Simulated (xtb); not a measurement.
# [CH11AlNSi2]− (SMILES C[SiH2][N]([AlH3-])[SiH3]): GFN2-xTB

What is the vertical singlet–triplet gap of [CH11AlNSi2]− at GFN2-xTB? 

Program for the calculation: xtb 6.7.1.

1 further run of the same task is left out (set aside as unsound or not needed).

### 1 The structure to begin with

[CH11AlNSi2]−: 16 atoms, total charge -1, spin state singlet. As SMILES, `C[SiH2][N]([AlH3-])[SiH3]`. Geometry: a GFN2-xTB relaxation, a rough one for these elements and not checked as a minimum. This is one conformer, not always the lowest.

Bond lengths: C1–Si2 1.909 Å, Si2–N3 1.711 Å, N3–Al4 1.914 Å, N3–Si5 1.709 Å, C1–H6 1.087 Å, C1–H7 1.085 Å, C1–H8 1.086 Å, Si2–H9 1.469 Å, Si2–H10 1.488 Å, Al4–H11 1.608 Å, Al4–H12 1.615 Å, Al4–H13 1.605 Å, Si5–H14 1.464 Å, Si5–H15 1.483 Å, Si5–H16 1.485 Å. Some angles: C1–Si2–N3 113.0°, Si2–N3–Al4 120.5°, Si2–N3–Si5 121.0°, Al4–N3–Si5 118.0°, C1–Si2–H9 108.0°, C1–Si2–H10 105.8°, N3–Si2–H9 112.0°, N3–Si2–H10 110.9°, Si2–C1–H6 111.9°, Si2–C1–H7 110.2°.

### 2 Energy and gradient at GFN2-xTB

The input, .CHRG:

```
-1
```

The input, .UHF:

```
0
```

The input, mol.coord:

```
$coord
     -3.457367328570      2.061596715660      1.923986859265  c
     -0.031331659146      2.370869293217      0.838188022578  si
      1.088992473838     -0.305984454099     -0.589689037189  n
      3.089267576754     -2.678800165225      1.269650291352  al
      0.119959814391     -1.139145805186     -3.556351182978  si
     -4.114443999364      3.757644809773      2.878978853606  h
     -3.649250119265      0.485754100335      3.223041289117  h
     -4.705436947579      1.711147005849      0.332610695195  h
      1.504335378770      3.096694200424      3.034881258888  h
      0.015665829573      4.549421158730     -0.939741904515  h
      5.130133996828     -3.841302985311     -0.657454616019  h
      1.184423643132     -4.819387432894      2.319506537149  h
      4.435527365199     -1.155926573172      3.520559770178  h
      1.376816659880     -3.441040094854     -4.435829721379  h
      0.659060883224      0.904800868471     -5.397020017409  h
     -2.646372464926     -1.556283949936     -3.765279303317  h
$end
```

The run is started by

```sh
$ xtb mol.coord --json --grad > out.txt
```

What it wrote:

```text
* xtb version 6.7.1
   ID    Z sym.   atoms
    1    6 c      1
    2   14 si     2, 5
    3    7 n      3
    4   13 al     4
    5    1 h      6-16

           -------------------------------------------------
          |                Calculation Setup                |
           -------------------------------------------------

          program call               : xtb mol.coord --json --grad
          coordinate file            : mol.coord
          omp threads                :                     1

molecular fragmentation (1/2 indicates fragments):
1111111112112122
# atoms in fragment 1/2:    12     4
 fragment masses (1/2) :      116.23        4.03
CMA distance (Bohr)    :   1.707
constraining FC (au)   :  0.0500

           -------------------------------------------------
          |                 G F N 2 - x T B                 |
           -------------------------------------------------

      * Hamiltonian:
        H0-scaling (s, p, d)           1.850000    2.230000    2.230000
        zeta-weighting                 0.500000
      * Dispersion:
        s8                             2.700000
        a1                             0.520000
        a2                             5.000000
        s9                             5.000000
      * Repulsion:
        kExp                           1.500000    1.000000
        rExp                           1.000000
      * Coulomb:
        alpha                          2.000000
        third order                    shell-resolved
        anisotropic                    true
        a3                             3.000000
        a5                             4.000000
        cn-shift                       1.200000
        cn-exp                         4.000000
        max-rad                        5.000000

          ...................................................
          :                      SETUP                      :
          :.................................................:
          :  # basis functions                  49          :
          :  # atomic orbitals                  46          :
          :  # shells                           24          :
          :  # electrons                        32          :
          :  max. iterations                   250          :
          :  Hamiltonian                  GFN2-xTB          :
          :  restarted?                      false          :
          :  GBSA solvation                  false          :
          :  PC potential                    false          :
          :  electronic temp.          300.0000000     K    :
          :  accuracy                    1.0000000          :
          :  -> integral cutoff          0.2500000E+02      :
          :  -> integral neglect         0.1000000E-07      :
          :  -> SCF convergence          0.1000000E-05 Eh   :
          :  -> wf. convergence          0.1000000E-03 e    :
          :  Broyden damping             0.4000000          :
          :  net charge                         -1          :
          :  unpaired electrons                  0          :
          ...................................................

 iter      E             dE          RMSdq      gap      omega  full diag
   1    -15.3689549 -0.153690E+02  0.693E+00    3.90       0.0  T
   2    -15.6116477 -0.242693E+00  0.782E+00    4.40       1.0  T
   3    -15.6583050 -0.466573E-01  0.506E+00    4.59       1.0  T
   4    -15.6712101 -0.129051E-01  0.165E+00    4.55       1.0  T
   5    -15.6717085 -0.498361E-03  0.123E+00    4.74       1.0  T
   6    -15.6741530 -0.244453E-02  0.405E-01    4.65       1.0  T
   7    -15.6743857 -0.232752E-03  0.168E-01    4.66       1.0  T
   8    -15.6743977 -0.119090E-04  0.108E-01    4.67       1.0  T
   9    -15.6744118 -0.141117E-04  0.524E-02    4.66       1.0  T
  10    -15.6744138 -0.199907E-05  0.160E-02    4.66       1.6  T
  11    -15.6744143 -0.524356E-06  0.876E-03    4.66       2.9  T
  12    -15.6744144 -0.145777E-06  0.229E-03    4.66      10.9  T
  13    -15.6744144 -0.762274E-08  0.121E-03    4.66      20.7  T
  14    -15.6744144 -0.177499E-08  0.423E-04    4.66      59.1  T
  15    -15.6744144 -0.288605E-09  0.860E-05    4.66     290.6  T

   *** convergence criteria satisfied after 15 iterations ***

         #    Occupation            Energy/Eh            Energy/eV
      -------------------------------------------------------------
         1        2.0000           -0.5917974             -16.1036
       ...           ...                  ...                  ...
        10        2.0000           -0.2829538              -7.6996
        11        2.0000           -0.2709296              -7.3724
        12        2.0000           -0.2668644              -7.2618
        13        2.0000           -0.2305503              -6.2736
        14        2.0000           -0.2158276              -5.8730
        15        2.0000           -0.2136262              -5.8131
        16        2.0000           -0.2105415              -5.7291 (HOMO)
        17                         -0.0394231              -1.0728 (LUMO)
        18                         -0.0250091              -0.6805
        19                         -0.0105276              -0.2865
        20                          0.0007102               0.0193
        21                          0.0101432               0.2760
       ...                                ...                  ...
        46                          1.2241823              33.3117
      -------------------------------------------------------------
                  HL-Gap            0.1711184 Eh            4.6564 eV
             Fermi-level           -0.1249823 Eh           -3.4009 eV

 SCC (total)                   0 d,  0 h,  0 min,  0.012 sec
 SCC setup                      ...        0 min,  0.000 sec (  0.631%)
 Dispersion                     ...        0 min,  0.000 sec (  0.524%)
 classical contributions        ...        0 min,  0.000 sec (  0.196%)
 integral evaluation            ...        0 min,  0.002 sec ( 14.183%)
 iterations                     ...        0 min,  0.006 sec ( 53.690%)
 molecular gradient             ...        0 min,  0.004 sec ( 30.034%)
 printout                       ...        0 min,  0.000 sec (  0.678%)

         :::::::::::::::::::::::::::::::::::::::::::::::::::::
         ::                     SUMMARY                     ::
         :::::::::::::::::::::::::::::::::::::::::::::::::::::
         :: total energy             -15.516281305043 Eh    ::
         :: gradient norm              0.000285743320 Eh/a0 ::
         :: HOMO-LUMO gap              4.656369450577 eV    ::
         ::.................................................::
         :: SCC energy               -15.674368743229 Eh    ::
         :: -> isotropic ES            0.166447193421 Eh    ::
         :: -> anisotropic ES          0.013068267357 Eh    ::
         :: -> anisotropic XC          0.005477814057 Eh    ::
         :: -> dispersion             -0.017212940732 Eh    ::
         :: repulsion energy           0.158087438186 Eh    ::
         :: add. restraining           0.000000000000 Eh    ::
         :: total charge              -1.000000000000 e     ::
         :::::::::::::::::::::::::::::::::::::::::::::::::::::

           -------------------------------------------------
          |                Property Printout                |
           -------------------------------------------------

    * Orbital Energies and Occupations

         #    Occupation            Energy/Eh            Energy/eV
      -------------------------------------------------------------
         1        2.0000           -0.5917974             -16.1036
       ...           ...                  ...                  ...
         4        2.0000           -0.3561146              -9.6904
         5        2.0000           -0.3436401              -9.3509
         6        2.0000           -0.3401437              -9.2558
         7        2.0000           -0.3140673              -8.5462
         8        2.0000           -0.2926285              -7.9628
         9        2.0000           -0.2867968              -7.8041
        10        2.0000           -0.2829538              -7.6996
        11        2.0000           -0.2709296              -7.3724
        12        2.0000           -0.2668644              -7.2618
        13        2.0000           -0.2305503              -6.2736
        14        2.0000           -0.2158276              -5.8730
        15        2.0000           -0.2136262              -5.8131
        16        2.0000           -0.2105415              -5.7291 (HOMO)
        17                         -0.0394231              -1.0728 (LUMO)
        18                         -0.0250091              -0.6805
        19                         -0.0105276              -0.2865
        20                          0.0007102               0.0193
        21                          0.0101432               0.2760
        22                          0.0168061               0.4573
        23                          0.0491075               1.3363
        24                          0.0560875               1.5262
        25                          0.0645783               1.7573
        26                          0.0894781               2.4348
        27                          0.1142479               3.1088
       ...                                ...                  ...
        46                          1.2241823              33.3117
      -------------------------------------------------------------
                  HL-Gap            0.1711184 Eh            4.6564 eV
             Fermi-level           -0.1249823 Eh           -3.4009 eV

     #   Z          covCN         q      C6AA      α(0)
     1   6 c        3.648    -0.195    24.714     7.142
     2  14 si       3.898     0.506    96.586    18.796
     3   7 n        2.419    -0.488    33.064     8.539
     4  13 al       3.732     0.336    94.099    19.767
     5  14 si       3.980     0.502    96.645    18.799
     6   1 h        0.925    -0.010     3.241     2.815
     7   1 h        0.925     0.009     2.907     2.666
     8   1 h        0.925    -0.003     3.107     2.756
     9   1 h        0.917    -0.121     6.345     3.940
    10   1 h        0.911    -0.158     8.125     4.459
    11   1 h        0.863    -0.308    24.225     7.709
    12   1 h        0.860    -0.302    22.984     7.510
    13   1 h        0.864    -0.311    24.762     7.794
    14   1 h        0.918    -0.130     6.761     4.067
    15   1 h        0.912    -0.165     8.519     4.565
    16   1 h        0.912    -0.162     8.320     4.512

 Mol. C6AA /au·bohr⁶  :       5356.991444
 Mol. C8AA /au·bohr⁸  :     183495.857332
 Mol. α(0) /au        :        125.836162

Wiberg/Mayer (AO) data.
largest (>0.10) Wiberg bond orders for each atom

 ---------------------------------------------------------------------------
     #   Z sym  total        # sym  WBO       # sym  WBO       # sym  WBO
 ---------------------------------------------------------------------------
     1   6 c    3.963 --     6 h    1.002     8 h    0.999     7 h    0.998
                             2 si   0.857
     2  14 si   3.779 --     3 n    1.128    10 h    0.869     9 h    0.867
                             1 c    0.857
     3   7 n    3.307 --     5 si   1.132     2 si   1.128     4 al   0.811
     4  13 al   3.444 --    12 h    0.838    11 h    0.834    13 h    0.831
                             3 n    0.811
     5  14 si   3.816 --     3 n    1.132    16 h    0.873    15 h    0.873
                            14 h    0.871
     6   1 h    1.000 --     1 c    1.002
     7   1 h    1.000 --     1 c    0.998
     8   1 h    1.000 --     1 c    0.999
     9   1 h    0.985 --     2 si   0.867
    10   1 h    0.975 --     2 si   0.869
    11   1 h    0.904 --     4 al   0.834
    12   1 h    0.909 --     4 al   0.838
    13   1 h    0.903 --     4 al   0.831
    14   1 h    0.983 --     5 si   0.871
    15   1 h    0.973 --     5 si   0.873
    16   1 h    0.973 --     5 si   0.873
 ---------------------------------------------------------------------------

Topologies differ in total number of bonds
Writing topology from bond orders to xtbtopo.mol

molecular dipole:
                 x           y           z       tot (Debye)
 q only:       -2.118       1.893      -0.755
   full:       -2.373       1.726      -0.489       7.562
molecular quadrupole (traceless):
                xx          xy          yy          xz          yz          zz
 q only:       -4.317      11.259      -0.407      -4.060       3.315       4.724
  q+dip:       -2.539      11.370      -1.006      -5.493       2.850       3.545
   full:       -2.457       9.626      -1.054      -4.733       2.239       3.511

           -------------------------------------------------
          | TOTAL ENERGY              -15.516281305043 Eh   |
          | GRADIENT NORM               0.000285743320 Eh/α |
          | HOMO-LUMO GAP               4.656369450577 eV   |
           -------------------------------------------------

------------------------------------------------------------------------
------------------------------------------------------------------------
 total:
 * wall-time:     0 d,  0 h,  0 min,  0.021 sec
 *  cpu-time:     0 d,  0 h,  0 min,  0.021 sec
 * ratio c/w:     1.000 speedup
 SCF:
 * wall-time:     0 d,  0 h,  0 min,  0.012 sec
 *  cpu-time:     0 d,  0 h,  0 min,  0.012 sec
 * ratio c/w:     1.000 speedup
```

Standard error:

```text
normal termination of xtb
```

It took 0.042 s on 1 thread of Intel Xeon Platinum 8375C at 2.90GHz (Ice Lake), shared host.

(Part 1 of 2 ends here.)
